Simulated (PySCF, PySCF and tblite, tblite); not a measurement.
# C₃H₁₀NPSi₂: a scan of pyramidal angle, part 2 of 3

PySCF and tblite. Atoms count from 0.

## Step 7: Shieldings, coordinate held at 60.4: PBE0/pcSseg-1 in chloroform

What the job is given:

```
{"job": {"kind": "nmr", "xc": "PBE0", "basis": "pcSseg-1", "solvent": "chloroform", "every": 1, "pop": false}, "charge": 0, "multiplicity": 1}
C     -2.297150    -1.123532    -0.093414
Si    -0.747769    -0.957448     0.987933
Si     0.710646     0.599058    -0.000746
C      1.550880    -0.016034    -1.607385
P      2.321377     1.513043     1.354337
C     -0.318831     2.069392    -0.560856
N     -0.994790     2.939886    -0.877071
H     -2.047563    -1.497890    -1.082309
H     -2.789468    -0.163541    -0.222630
H     -3.016358    -1.808682     0.345540
H     -0.094002    -2.270938     1.108519
H     -1.137093    -0.547258     2.344979
H      2.172435     0.755245    -2.054994
H      0.808599    -0.311321    -2.343076
H      2.185400    -0.875736    -1.408899
H      1.281202     1.535959     2.276212
H      2.419303     0.199986     1.802601
```

The program printed:

```text
coarse grid: 15392 points
cycle   1  E = -1094.6971389709  dE =  2.933e-01  |g| = 5.187e-01  |ddm| = 3.699e+00
cycle   2  E = -1094.6140955151  dE =  8.304e-02  |g| = 7.887e-01  |ddm| = 9.770e-01
cycle   3  E = -1094.7576512288  dE = -1.436e-01  |g| = 1.910e-01  |ddm| = 6.145e-01
cycle   4  E = -1094.7654797141  dE = -7.828e-03  |g| = 3.557e-02  |ddm| = 1.301e-01
cycle   5  E = -1094.7657651646  dE = -2.855e-04  |g| = 7.611e-03  |ddm| = 3.305e-02
cycle   6  E = -1094.7657810661  dE = -1.590e-05  |g| = 1.347e-03  |ddm| = 9.728e-03
cycle   7  E = -1094.7657814879  dE = -4.218e-07  |g| = 3.207e-04  |ddm| = 2.197e-03
final grid: 134120 points
cycle   8  E = -1094.8047848793  dE = -2.539e-05  |g| = 7.021e-03  |ddm| = 2.567e-02
cycle   9  E = -1094.8047796352  dE =  5.244e-06  |g| = 8.304e-03  |ddm| = 1.330e-02
cycle  10  E = -1094.8047973414  dE = -1.771e-05  |g| = 8.211e-04  |ddm| = 7.188e-03
cycle  11  E = -1094.8047974475  dE = -1.061e-07  |g| = 4.606e-04  |ddm| = 7.714e-04
cycle  12  E = -1094.8047974925  dE = -4.503e-08  |g| = 8.012e-05  |ddm| = 3.112e-04
cycle  13  E = -1094.8047974940  dE = -1.488e-09  |g| = 1.547e-05  |ddm| = 8.818e-05
cycle  14  E = -1094.8047974941  dE = -6.412e-11  |g| = 3.179e-06  |ddm| = 2.429e-05
converged SCF energy = -1094.8047974941

GIAO shielding tensors (ppm)
atom      isotropic    diamagn.    paramagn.     s11        s22        s33       span
  0 C      196.875     254.095     -57.220    192.827    197.561    200.238      7.411
  1 Si     414.458     881.383    -466.925    385.075    403.679    454.619     69.544
  2 Si     381.852     881.455    -499.603    347.065    392.078    406.412     59.347
  3 C      186.309     253.859     -67.550    180.543    185.062    193.322     12.779
  4 P      664.535     967.617    -303.082    580.296    666.053    747.257    166.961
  5 C       54.376     264.913    -210.537    -65.315    -62.282    290.726    356.040
  6 N      -78.588     341.034    -419.622   -262.522   -257.775    284.532    547.054
  7 H       31.398      31.978      -0.579     26.395     29.548     38.253     11.858
  8 H       31.190      32.059      -0.869     25.997     29.688     37.885     11.888
  9 H       31.167      28.423       2.744     25.896     27.579     40.026     14.130
 10 H       27.736      30.223      -2.487     24.344     26.174     32.690      8.346
 11 H       27.702      30.102      -2.400     23.961     26.496     32.649      8.688
 12 H       30.832      29.420       1.412     26.085     28.388     38.021     11.936
 13 H       30.927      31.877      -0.950     25.859     28.895     38.026     12.166
 14 H       31.317      31.054       0.263     27.191     28.404     38.356     11.165
 15 H       30.771      30.595       0.176     24.815     28.689     38.809     13.993
 16 H       31.283      30.878       0.405     25.463     29.114     39.273     13.810
```

Run time: 43 s. Hardware: 1 thread of Arm Neoverse N1, shared host; peak memory 0.92 GiB.

This run: HOMO -7.75 eV, LUMO -0.72 eV; dipole 5.09 D.

## Step 8: Shieldings, coordinate held at -40.6: PBE0/pcSseg-1 in chloroform

What the job is given:

```
{"job": {"kind": "nmr", "xc": "PBE0", "basis": "pcSseg-1", "solvent": "chloroform", "every": 1, "pop": false}, "charge": 0, "multiplicity": 1}
C     -2.454907    -1.176607    -0.228212
Si    -0.944428    -1.142384     0.921469
Si     0.583431     0.441690     0.122034
C      1.563510    -0.052465    -1.448891
P      1.941582     1.061007     1.806031
C     -0.304836     2.015791    -0.385315
N     -0.871317     2.976749    -0.650897
H     -2.183744    -1.479660    -1.235606
H     -2.921087    -0.197688    -0.298020
H     -3.205990    -1.873922     0.130277
H     -0.335263    -2.481838     0.930266
H     -1.387959    -0.841903     2.287190
H      2.165809     0.770638    -1.826429
H      0.896351    -0.364799    -2.247115
H      2.233315    -0.880743    -1.230948
H      1.961911     2.432320     1.887333
H      3.237387     0.816887     1.418701
```

The program printed:

```text
coarse grid: 15392 points
cycle   1  E = -1094.6924316582  dE =  3.132e-01  |g| = 5.213e-01  |ddm| = 3.693e+00
cycle   2  E = -1094.6079835865  dE =  8.445e-02  |g| = 7.968e-01  |ddm| = 9.948e-01
cycle   3  E = -1094.7540180526  dE = -1.460e-01  |g| = 1.948e-01  |ddm| = 6.162e-01
cycle   4  E = -1094.7621628258  dE = -8.145e-03  |g| = 3.533e-02  |ddm| = 1.315e-01
cycle   5  E = -1094.7624400404  dE = -2.772e-04  |g| = 8.868e-03  |ddm| = 3.818e-02
cycle   6  E = -1094.7624625027  dE = -2.246e-05  |g| = 1.441e-03  |ddm| = 1.217e-02
cycle   7  E = -1094.7624628826  dE = -3.799e-07  |g| = 3.394e-04  |ddm| = 2.212e-03
final grid: 134120 points
cycle   8  E = -1094.8016605961  dE = -2.432e-05  |g| = 6.874e-03  |ddm| = 2.306e-02
cycle   9  E = -1094.8016556329  dE =  4.963e-06  |g| = 8.099e-03  |ddm| = 1.296e-02
cycle  10  E = -1094.8016725161  dE = -1.688e-05  |g| = 7.647e-04  |ddm| = 7.047e-03
cycle  11  E = -1094.8016726051  dE = -8.906e-08  |g| = 4.548e-04  |ddm| = 7.590e-04
cycle  12  E = -1094.8016726491  dE = -4.400e-08  |g| = 8.113e-05  |ddm| = 3.000e-04
cycle  13  E = -1094.8016726506  dE = -1.479e-09  |g| = 1.485e-05  |ddm| = 8.728e-05
cycle  14  E = -1094.8016726507  dE = -6.185e-11  |g| = 3.614e-06  |ddm| = 2.188e-05
converged SCF energy = -1094.8016726507

GIAO shielding tensors (ppm)
atom      isotropic    diamagn.    paramagn.     s11        s22        s33       span
  0 C      196.828     253.475     -56.647    192.619    198.065    199.801      7.182
  1 Si     414.557     880.685    -466.128    383.515    405.854    454.304     70.789
  2 Si     397.382     880.814    -483.432    358.147    390.529    443.470     85.323
  3 C      185.836     253.934     -68.098    181.044    184.059    192.404     11.361
  4 P      581.361     968.195    -386.834    486.380    613.807    643.897    157.518
  5 C       56.163     264.754    -208.592    -62.539    -59.601    290.628    353.166
  6 N      -81.374     340.940    -422.314   -266.333   -258.327    280.536    546.869
  7 H       31.461      31.620      -0.159     26.496     29.524     38.364     11.868
  8 H       31.234      31.637      -0.403     26.123     29.721     37.859     11.736
  9 H       31.201      27.905       3.296     25.945     27.648     40.011     14.066
 10 H       27.673      29.726      -2.053     24.419     26.072     32.529      8.110
 11 H       27.611      29.520      -1.909     23.851     26.303     32.680      8.829
 12 H       30.737      29.722       1.015     26.156     28.207     37.847     11.691
 13 H       30.894      31.726      -0.832     25.742     28.747     38.194     12.452
 14 H       31.201      30.936       0.265     27.104     28.317     38.182     11.078
 15 H       29.351      29.688      -0.337     23.850     26.769     37.433     13.583
 16 H       29.771      30.026      -0.256     24.270     27.231     37.811     13.541
```

It took 43 s on 1 thread of Arm Neoverse N1, shared host; peak memory 1 GiB.

In short: HOMO -6.90 eV, LUMO -0.96 eV; dipole 4.35 D.

## Step 9: Shieldings, coordinate held at 40.7: PBE0/pcSseg-1 in chloroform

What the job is given:

```
{"job": {"kind": "nmr", "xc": "PBE0", "basis": "pcSseg-1", "solvent": "chloroform", "every": 1, "pop": false}, "charge": 0, "multiplicity": 1}
C     -2.410318    -1.175008    -0.167557
Si    -0.864660    -1.062541     0.926676
Si     0.633834     0.504964     0.028494
C      1.549083    -0.048349    -1.552911
P      2.259119     1.451008     1.239388
C     -0.335694     2.035605    -0.462659
N     -0.984731     2.941570    -0.730389
H     -2.168710    -1.537818    -1.162798
H     -2.880050    -0.201587    -0.279069
H     -3.145871    -1.851294     0.258022
H     -0.237188    -2.390944     1.011238
H     -1.265739    -0.692793     2.291511
H      2.198644     0.741902    -1.921092
H      0.858593    -0.313726    -2.348224
H      2.170225    -0.916417    -1.347389
H      1.695664     2.104538     2.311403
H      2.940216     0.441455     1.882028
```

The program printed:

```text
coarse grid: 15392 points
cycle   1  E = -1094.6974897337  dE =  3.202e-01  |g| = 5.185e-01  |ddm| = 3.699e+00
cycle   2  E = -1094.6140999524  dE =  8.339e-02  |g| = 7.911e-01  |ddm| = 9.856e-01
cycle   3  E = -1094.7583461870  dE = -1.442e-01  |g| = 1.931e-01  |ddm| = 6.156e-01
cycle   4  E = -1094.7663588309  dE = -8.013e-03  |g| = 3.549e-02  |ddm| = 1.314e-01
cycle   5  E = -1094.7666401675  dE = -2.813e-04  |g| = 8.035e-03  |ddm| = 3.346e-02
cycle   6  E = -1094.7666582174  dE = -1.805e-05  |g| = 1.523e-03  |ddm| = 1.082e-02
cycle   7  E = -1094.7666587226  dE = -5.052e-07  |g| = 3.273e-04  |ddm| = 2.427e-03
final grid: 134120 points
cycle   8  E = -1094.8058464987  dE = -2.456e-05  |g| = 6.968e-03  |ddm| = 2.629e-02
cycle   9  E = -1094.8058414315  dE =  5.067e-06  |g| = 8.219e-03  |ddm| = 1.301e-02
cycle  10  E = -1094.8058587289  dE = -1.730e-05  |g| = 8.306e-04  |ddm| = 7.068e-03
cycle  11  E = -1094.8058588402  dE = -1.113e-07  |g| = 4.619e-04  |ddm| = 7.913e-04
cycle  12  E = -1094.8058588854  dE = -4.525e-08  |g| = 7.911e-05  |ddm| = 3.082e-04
cycle  13  E = -1094.8058588869  dE = -1.446e-09  |g| = 1.478e-05  |ddm| = 8.731e-05
cycle  14  E = -1094.8058588869  dE = -5.844e-11  |g| = 2.907e-06  |ddm| = 2.237e-05
converged SCF energy = -1094.8058588869

GIAO shielding tensors (ppm)
atom      isotropic    diamagn.    paramagn.     s11        s22        s33       span
  0 C      196.570     253.803     -57.233    192.525    197.335    199.851      7.326
  1 Si     417.640     881.048    -463.409    390.928    406.359    455.632     64.705
  2 Si     394.076     880.676    -486.601    364.761    394.288    423.178     58.417
  3 C      186.502     253.833     -67.332    179.571    186.350    193.584     14.013
  4 P      569.325     967.544    -398.219    497.088    590.552    620.336    123.248
  5 C       56.683     264.743    -208.060    -60.973    -59.503    290.526    351.499
  6 N      -81.555     340.720    -422.275   -269.046   -264.607    288.989    558.034
  7 H       31.402      31.667      -0.265     26.474     29.418     38.314     11.840
  8 H       31.205      31.885      -0.680     26.072     29.707     37.836     11.764
  9 H       31.162      28.151       3.012     25.908     27.626     39.952     14.045
 10 H       27.726      30.171      -2.445     24.409     26.072     32.699      8.290
 11 H       27.648      30.114      -2.466     23.918     26.311     32.715      8.797
 12 H       30.798      29.294       1.504     26.023     28.566     37.805     11.782
 13 H       30.831      31.486      -0.655     25.735     28.603     38.156     12.421
 14 H       31.274      30.873       0.401     27.211     28.207     38.404     11.193
 15 H       29.485      30.000      -0.515     24.116     26.380     37.959     13.843
 16 H       29.734      30.128      -0.394     24.527     26.718     37.958     13.431
```

It took 43 s on 1 thread of Arm Neoverse N1, shared host; peak memory 0.89 GiB.

Key values: HOMO -6.91 eV, LUMO -0.70 eV; dipole 5.19 D.

## Step 10: Shieldings, coordinate held at -52.5: PBE0/pcSseg-1 in chloroform

What the job is given:

```
{"job": {"kind": "nmr", "xc": "PBE0", "basis": "pcSseg-1", "solvent": "chloroform", "every": 1, "pop": false}, "charge": 0, "multiplicity": 1}
C     -2.454857    -1.161205    -0.248616
Si    -0.969398    -1.169844     0.931855
Si     0.594355     0.420195     0.216188
C      1.591468    -0.042957    -1.355102
P      2.002800     1.067316     1.883474
C     -0.302044     1.990602    -0.296518
N     -0.869992     2.948144    -0.571493
H     -2.164171    -1.443871    -1.256489
H     -2.908304    -0.175454    -0.303642
H     -3.221092    -1.858619     0.076627
H     -0.373622    -2.514520     0.922511
H     -1.439329    -0.904233     2.296460
H      2.214040     0.780567    -1.698299
H      0.932436    -0.321621    -2.172448
H      2.245273    -0.887971    -1.153334
H      1.946895     2.412233     1.570143
H      3.147963     0.892220     1.128930
```

The program printed:

```text
coarse grid: 15392 points
cycle   1  E = -1094.7006295602  dE =  2.918e-01  |g| = 5.188e-01  |ddm| = 3.686e+00
cycle   2  E = -1094.6164630200  dE =  8.417e-02  |g| = 7.933e-01  |ddm| = 9.857e-01
cycle   3  E = -1094.7613924792  dE = -1.449e-01  |g| = 1.921e-01  |ddm| = 6.131e-01
cycle   4  E = -1094.7693212876  dE = -7.929e-03  |g| = 3.502e-02  |ddm| = 1.294e-01
cycle   5  E = -1094.7695949287  dE = -2.736e-04  |g| = 8.457e-03  |ddm| = 3.665e-02
cycle   6  E = -1094.7696152352  dE = -2.031e-05  |g| = 1.373e-03  |ddm| = 1.137e-02
cycle   7  E = -1094.7696155930  dE = -3.577e-07  |g| = 3.330e-04  |ddm| = 2.189e-03
final grid: 134120 points
cycle   8  E = -1094.8086316915  dE = -2.493e-05  |g| = 6.710e-03  |ddm| = 2.455e-02
cycle   9  E = -1094.8086270127  dE =  4.679e-06  |g| = 7.883e-03  |ddm| = 1.246e-02
cycle  10  E = -1094.8086430209  dE = -1.601e-05  |g| = 7.047e-04  |ddm| = 6.847e-03
cycle  11  E = -1094.8086430926  dE = -7.169e-08  |g| = 4.400e-04  |ddm| = 7.225e-04
cycle  12  E = -1094.8086431339  dE = -4.131e-08  |g| = 8.017e-05  |ddm| = 2.901e-04
cycle  13  E = -1094.8086431353  dE = -1.431e-09  |g| = 1.462e-05  |ddm| = 8.243e-05
cycle  14  E = -1094.8086431353  dE = -5.048e-11  |g| = 3.631e-06  |ddm| = 2.201e-05
converged SCF energy = -1094.8086431353

GIAO shielding tensors (ppm)
atom      isotropic    diamagn.    paramagn.     s11        s22        s33       span
  0 C      196.929     253.550     -56.621    192.579    198.135    200.073      7.494
  1 Si     417.336     880.770    -463.434    389.250    406.671    456.087     66.837
  2 Si     393.815     881.351    -487.536    361.478    393.913    426.055     64.577
  3 C      184.451     254.406     -69.955    178.473    182.836    192.044     13.571
  4 P      599.468     967.140    -367.672    522.345    635.755    640.303    117.958
  5 C       54.516     265.147    -210.631    -66.471    -60.907    290.926    357.397
  6 N      -79.597     341.215    -420.812   -263.914   -255.349    280.473    544.387
  7 H       31.425      31.785      -0.360     26.453     29.498     38.324     11.871
  8 H       31.234      31.762      -0.528     26.069     29.733     37.900     11.832
  9 H       31.183      27.947       3.237     25.889     27.646     40.016     14.127
 10 H       27.729      29.811      -2.083     24.406     26.087     32.693      8.287
 11 H       27.647      29.582      -1.935     23.817     26.314     32.809      8.992
 12 H       30.735      30.289       0.446     26.283     28.389     37.532     11.249
 13 H       30.862      32.105      -1.243     25.593     28.749     38.245     12.653
 14 H       31.235      31.248      -0.013     27.218     28.206     38.281     11.063
 15 H       29.690      29.477       0.213     24.181     27.605     37.284     13.103
 16 H       30.217      30.015       0.201     24.635     28.305     37.710     13.074
```

Run time: 43 s. Hardware: 1 thread of Arm Neoverse N1, shared host; peak memory 0.92 GiB.

In short: HOMO -7.56 eV, LUMO -0.86 eV; dipole 4.37 D.

## Step 11: Shieldings, coordinate held at -21.8: PBE0/pcSseg-1 in chloroform

What the job is given:

```
{"job": {"kind": "nmr", "xc": "PBE0", "basis": "pcSseg-1", "solvent": "chloroform", "every": 1, "pop": false}, "charge": 0, "multiplicity": 1}
C     -2.438621    -1.180163    -0.213795
Si    -0.915773    -1.122305     0.921629
Si     0.576505     0.459015     0.043091
C      1.533015    -0.072478    -1.527300
P      1.946754     1.138045     1.659254
C     -0.320813     2.035351    -0.435234
N     -0.898905     2.995427    -0.676142
H     -2.172553    -1.497509    -1.218728
H     -2.907702    -0.202835    -0.293312
H     -3.185365    -1.874362     0.159514
H     -0.297535    -2.457621     0.946408
H     -1.333756    -0.801664     2.290242
H      2.132897     0.738349    -1.933758
H      0.855208    -0.409280    -2.306651
H      2.203178    -0.895275    -1.291530
H      1.948672     2.408962     2.130604
H      3.245574     0.749448     1.700895
```

The program printed:

```text
coarse grid: 15392 points
cycle   1  E = -1094.6702909616  dE =  3.609e-01  |g| = 5.243e-01  |ddm| = 3.727e+00
cycle   2  E = -1094.5854419769  dE =  8.485e-02  |g| = 8.010e-01  |ddm| = 1.013e+00
cycle   3  E = -1094.7327056360  dE = -1.473e-01  |g| = 1.987e-01  |ddm| = 6.242e-01
cycle   4  E = -1094.7411848613  dE = -8.479e-03  |g| = 3.529e-02  |ddm| = 1.346e-01
cycle   5  E = -1094.7414589731  dE = -2.741e-04  |g| = 9.259e-03  |ddm| = 3.882e-02
cycle   6  E = -1094.7414834243  dE = -2.445e-05  |g| = 1.529e-03  |ddm| = 1.290e-02
cycle   7  E = -1094.7414838527  dE = -4.284e-07  |g| = 3.572e-04  |ddm| = 2.461e-03
final grid: 134120 points
cycle   8  E = -1094.7806979891  dE = -2.423e-05  |g| = 6.872e-03  |ddm| = 2.194e-02
cycle   9  E = -1094.7806930435  dE =  4.946e-06  |g| = 8.094e-03  |ddm| = 1.310e-02
cycle  10  E = -1094.7807098863  dE = -1.684e-05  |g| = 7.703e-04  |ddm| = 7.100e-03
cycle  11  E = -1094.7807099763  dE = -9.003e-08  |g| = 4.600e-04  |ddm| = 7.650e-04
cycle  12  E = -1094.7807100214  dE = -4.507e-08  |g| = 8.081e-05  |ddm| = 3.076e-04
cycle  13  E = -1094.7807100228  dE = -1.479e-09  |g| = 1.492e-05  |ddm| = 9.009e-05
cycle  14  E = -1094.7807100229  dE = -6.412e-11  |g| = 3.586e-06  |ddm| = 2.358e-05
converged SCF energy = -1094.7807100229

GIAO shielding tensors (ppm)
atom      isotropic    diamagn.    paramagn.     s11        s22        s33       span
  0 C      196.182     253.653     -57.471    192.043    197.131    199.372      7.329
  1 Si     410.463     880.613    -470.150    373.433    405.584    452.372     78.939
  2 Si     394.177     879.935    -485.758    337.630    387.791    457.109    119.479
  3 C      184.821     253.893     -69.072    175.420    185.775    193.268     17.848
  4 P      618.080     970.060    -351.980    467.502    625.400    761.337    293.835
  5 C       57.773     264.546    -206.772    -59.200    -57.594    290.114    349.314
  6 N      -82.656     340.568    -423.224   -270.756   -257.142    279.929    550.685
  7 H       31.512      31.567      -0.055     26.596     29.624     38.316     11.719
  8 H       31.203      31.628      -0.426     26.192     29.770     37.647     11.455
  9 H       31.229      27.930       3.299     26.052     27.619     40.017     13.965
 10 H       27.619      29.765      -2.146     24.594     26.023     32.241      7.647
 11 H       27.575      29.575      -2.001     23.999     26.186     32.539      8.541
 12 H       30.732      29.209       1.524     26.169     28.051     37.977     11.808
 13 H       30.908      31.433      -0.525     25.901     28.681     38.142     12.241
 14 H       31.055      30.720       0.336     27.106     28.435     37.625     10.520
 15 H       29.636      30.211      -0.574     23.316     26.702     38.891     15.576
 16 H       29.937      30.410      -0.474     23.583     27.026     39.200     15.617
```

Wall time 43 s (1 thread of Arm Neoverse N1, shared host); peak memory 0.92 GiB.

This run: HOMO -6.21 eV, LUMO -1.03 eV; dipole 4.44 D.

[end of part 2 of 3]
